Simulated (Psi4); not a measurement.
# CH4FGeN (SMILES [H]/N=[C](/F)[GeH3]) at SVWN5/6-31G(d) (spherical functions)

Aim: the vertical ionisation energy of CH4FGeN at SVWN5/6-31G* (spherical functions), from 2 runs. 

The results are computed with Psi4 1.11.

1 further run of the same task is left out (set aside as unsound or not needed). Runs told in other sessions of the task aren't counted.

### 1 Starting point

CH4FGeN has 8 atoms, charge 0, and is taken as a singlet. SMILES: `[H]/N=[C](/F)[GeH3]`. The shape is that of a PBE0-D4/def2-TZVP optimisation.

Bond lengths: N1–C2 1.246 Å, C2–F3 1.346 Å, C2–Ge4 1.978 Å, N1–H5 1.016 Å, Ge4–H6 1.532 Å, Ge4–H7 1.534 Å, Ge4–H8 1.532 Å. Angles: N1–C2–F3 117.4°, N1–C2–Ge4 131.1°, F3–C2–Ge4 111.5°, C2–N1–H5 111.2°, C2–Ge4–H6 108.9°, C2–Ge4–H7 106.6°, C2–Ge4–H8 108.9°, H6–Ge4–H7 111.0°, H6–Ge4–H8 110.4°, H7–Ge4–H8 111.0°.

### 2 A single-point energy at SVWN5/6-31G(d) (spherical functions)

calc.py reads:

```python
import psi4

psi4.set_memory('2200 MB')
psi4.set_num_threads(1)
psi4.set_output_file('psi4.out', False)

geom = psi4.geometry("""
0 1
N      1.895900     0.222300    -0.348500
C      0.908100     0.027300     0.385600
F      1.137400    -0.127100     1.702400
Ge    -1.019900    -0.103800    -0.035500
H      1.617200     0.325400    -1.319900
H     -1.766200     1.006900     0.710300
H     -1.149700     0.071600    -1.553900
H     -1.530700    -1.479600     0.403700
units angstrom
symmetry c1
""")

options = {'basis': '6-31G*', 'puream': True, 'e_convergence': 1e-09, 'd_convergence': 1e-08, 'scf_type': 'pk', 'dft_radial_points': 99, 'dft_spherical_points': 590}
psi4.set_options(options)

e, wfn = psi4.energy('scf', dft_functional={"name": "SVWN5", "x_functionals": {"LDA_X": {}}, "c_functionals": {"LDA_C_VWN": {}}}, return_wfn=True)
psi4.oeprop(wfn, 'LOWDIN_CHARGES', 'MULLIKEN_CHARGES', 'WIBERG_LOWDIN_INDICES')
print('E =', round(e, 9))
```

Run with:

```bash
$ python calc.py
```

psi4.out:

```text
[...]
  Running in c1 symmetry.
[...]
  Nuclear repulsion =  257.992179624617791
[...]
  Multiplicity = 1
[...]
  Nalpha       = 29
  Nbeta        = 29
[...]
    Number of basis functions: 82
[...]
   @RKS iter   1: -2265.36055750812830   -1.37747e+00   3.55577e-02 ADIIS/DIIS
[...]
   @RKS iter  13: -2267.17794415566414   -1.50067e-11   9.66445e-09 DIIS
[...]
    Orbital Energies [Eh]
    ---------------------
    Doubly Occupied:
       1A   -396.308934     2A    -49.120587     3A    -43.793598
       4A    -43.793304     5A    -43.793259     6A    -24.108484
       7A    -13.860729     8A     -9.896576     9A     -5.975647
      10A     -4.209045    11A     -4.208549    12A     -4.208315
      13A     -1.120461    14A     -1.115505    15A     -1.115215
      16A     -1.113287    17A     -1.112772    18A     -1.111940
      19A     -0.833825    20A     -0.573202    21A     -0.534755
      22A     -0.460542    23A     -0.416190    24A     -0.406905
      25A     -0.337458    26A     -0.324590    27A     -0.309871
      28A     -0.280066    29A     -0.238219
[...]
  @RKS Final Energy: -2267.17794415566414
   => Energetics <=
    Nuclear Repulsion Energy =            257.9921796246177905
    One-Electron Energy =               -3674.2045641436293408
    Two-Electron Energy =                1247.6215578745936909
    DFT Exchange-Correlation Energy =     -98.5871175112461060
    Empirical Dispersion Energy =           0.0000000000000000
    VV10 Nonlocal Energy =                  0.0000000000000000
    Total Energy =                      -2267.1779441556641359
[...]
 Multipole Moments:
 ------------------------------------------------------------------------------------
     Multipole            Electronic (a.u.)      Nuclear  (a.u.)        Total (a.u.)
 ------------------------------------------------------------------------------------
 L = 1.  Multiply by 2.5417464519 to convert [e a0] to [Debye]
 Dipole X            :         -5.6797372            4.8042873           -0.8754499
 Dipole Y            :         -0.6690397            0.6620271           -0.0070126
 Dipole Z            :          0.8582798           -1.4420851           -0.5838053
 Magnitude           :                                                    1.0522786
[...]
  Mulliken Charges: (a.u.)
   Center  Symbol    Alpha    Beta     Spin     Total
       1     N     3.72989  3.72989  0.00000 -0.45977
       2     C     2.79996  2.79996  0.00000  0.40008
       3     F     4.60729  4.60729  0.00000 -0.21458
       4    GE    16.17108 16.17108  0.00000 -0.34215
       5     H     0.33685  0.33685  0.00000  0.32631
       6     H     0.44853  0.44853  0.00000  0.10294
       7     H     0.45792  0.45792  0.00000  0.08416
       8     H     0.44849  0.44849  0.00000  0.10301
   Total alpha = 29.00000, Total beta = 29.00000, Total charge =  0.00000
[...]
```

On the terminal:

```text
E = -2267.177944156
```

It took 7.5 s on 1 thread of Intel Xeon Platinum 8488C (Sapphire Rapids), shared host; peak memory 0.54 GiB.

### 3 The doublet cation: energy and gradient at USVWN5/6-31G(d) (spherical functions)

input.inp reads:

```
memory 2200 MB

molecule {
  1 2
  N      1.895900     0.222300    -0.348500
  C      0.908100     0.027300     0.385600
  F      1.137400    -0.127100     1.702400
  Ge    -1.019900    -0.103800    -0.035500
  H      1.617200     0.325400    -1.319900
  H     -1.766200     1.006900     0.710300
  H     -1.149700     0.071600    -1.553900
  H     -1.530700    -1.479600     0.403700
  symmetry c1
}

set globals {
  basis                6-31G*
  reference            uks
  puream               true
  e_convergence        1e-09
  d_convergence        1e-08
  scf_type             pk
  dft_radial_points    99
  dft_spherical_points 590
  maxiter              100
}

result, w = gradient('scf', dft_functional={"name": "SVWN5", "x_functionals": {"LDA_X": {}}, "c_functionals": {"LDA_C_VWN": {}}}, return_wfn=True)
oeprop(w, 'MAYER_INDICES', 'DIPOLE', 'LOWDIN_CHARGES', title='SCF')
```

Run with:

```bash
$ psi4 -i input.inp -o input.out -n 1
```

input.out, cut to the lines that bear on the results:

```text
[...]
  Running in c1 symmetry.
[...]
  Nuclear repulsion =  257.992179624617791
[...]
  Multiplicity = 2
[...]
  Nalpha       = 29
  Nbeta        = 28
[...]
    Number of basis functions: 82
[...]
   @UKS iter   1: -2264.94232566197570   -9.59241e-01   3.55234e-02 DIIS/ADIIS
[...]
   @UKS iter  17: -2266.80520095031352   -2.27374e-12   4.90011e-09 DIIS
[...]
   @S^2 Observed:                7.525571823E-01
[...]
  @UKS Final Energy: -2266.80520095031352
   => Energetics <=
    Nuclear Repulsion Energy =            257.9921796246177905
    One-Electron Energy =               -3659.8597133943362678
    Two-Electron Energy =                1233.2798588416917482
    DFT Exchange-Correlation Energy =     -98.2175260222866626
    Empirical Dispersion Energy =           0.0000000000000000
    VV10 Nonlocal Energy =                  0.0000000000000000
    Total Energy =                      -2266.8052009503135196
  UHF NO Occupations:
  HONO-2 :   27  A 1.9996524
  HONO-1 :   28  A 1.9992975
[...]
  -Total Gradient:
     Atom            X                  Y                   Z
    ------   -----------------  -----------------  -----------------
       1        0.036395825918     0.000796727663     0.020763102895
       2       -0.048928611684     0.007682364692    -0.093177012935
       3        0.022282393496    -0.001961710065     0.030672404468
       4        0.031202279722     0.000372934808     0.020055116438
       5       -0.020773877351    -0.005909443538     0.028908958650
       6       -0.007684831822    -0.007759995794    -0.005265803562
       7       -0.003351310479    -0.000509499417     0.001474874848
       8       -0.009130560236     0.007287289726    -0.003414294087
[...]
 Multipole Moments:
 ------------------------------------------------------------------------------------
     Multipole            Electronic (a.u.)      Nuclear  (a.u.)        Total (a.u.)
 ------------------------------------------------------------------------------------
 L = 1.  Multiply by 2.5417464519 to convert [e a0] to [Debye]
 Dipole X            :         -4.4824988            4.8042873            0.3217885
 Dipole Y            :         -0.5124805            0.6620271            0.1495466
 Dipole Z            :          0.5647362           -1.4420851           -0.8773489
 Magnitude           :                                                    0.9463895
[...]
```

Wall time 17 s (1 thread of Intel Xeon Platinum 8488C (Sapphire Rapids), shared host); peak memory 0.54 GiB.

### 4 Outcome

Level: SVWN5/6-31G* (spherical functions).

```
                                          quantity           value
                     singlet CH4FGeN: total energy  -2267.17794 Eh
                    singlet CH4FGeN: dipole moment          2.67 D
                      singlet CH4FGeN: HOMO energy        -6.48 eV
                      singlet CH4FGeN: LUMO energy        -1.41 eV
                    singlet CH4FGeN: HOMO–LUMO gap         5.07 eV
                      doublet cation: total energy  -2266.80520 Eh
doublet cation: HOMO energy (highest over α and β)       -14.28 eV
 doublet cation: LUMO energy (lowest over α and β)       -13.71 eV
                              doublet cation: ⟨S²⟩           0.753
          doublet cation: largest force on an atom      5.426 eV/Å
vertical ionisation energy (to the doublet cation)       10.143 eV
```

**Reading.** Removing an electron at fixed nuclei costs 10.14 eV (979 kJ/mol). −ε(HOMO) before ionisation, 6.48 eV, is 3.66 eV below this ionisation energy.
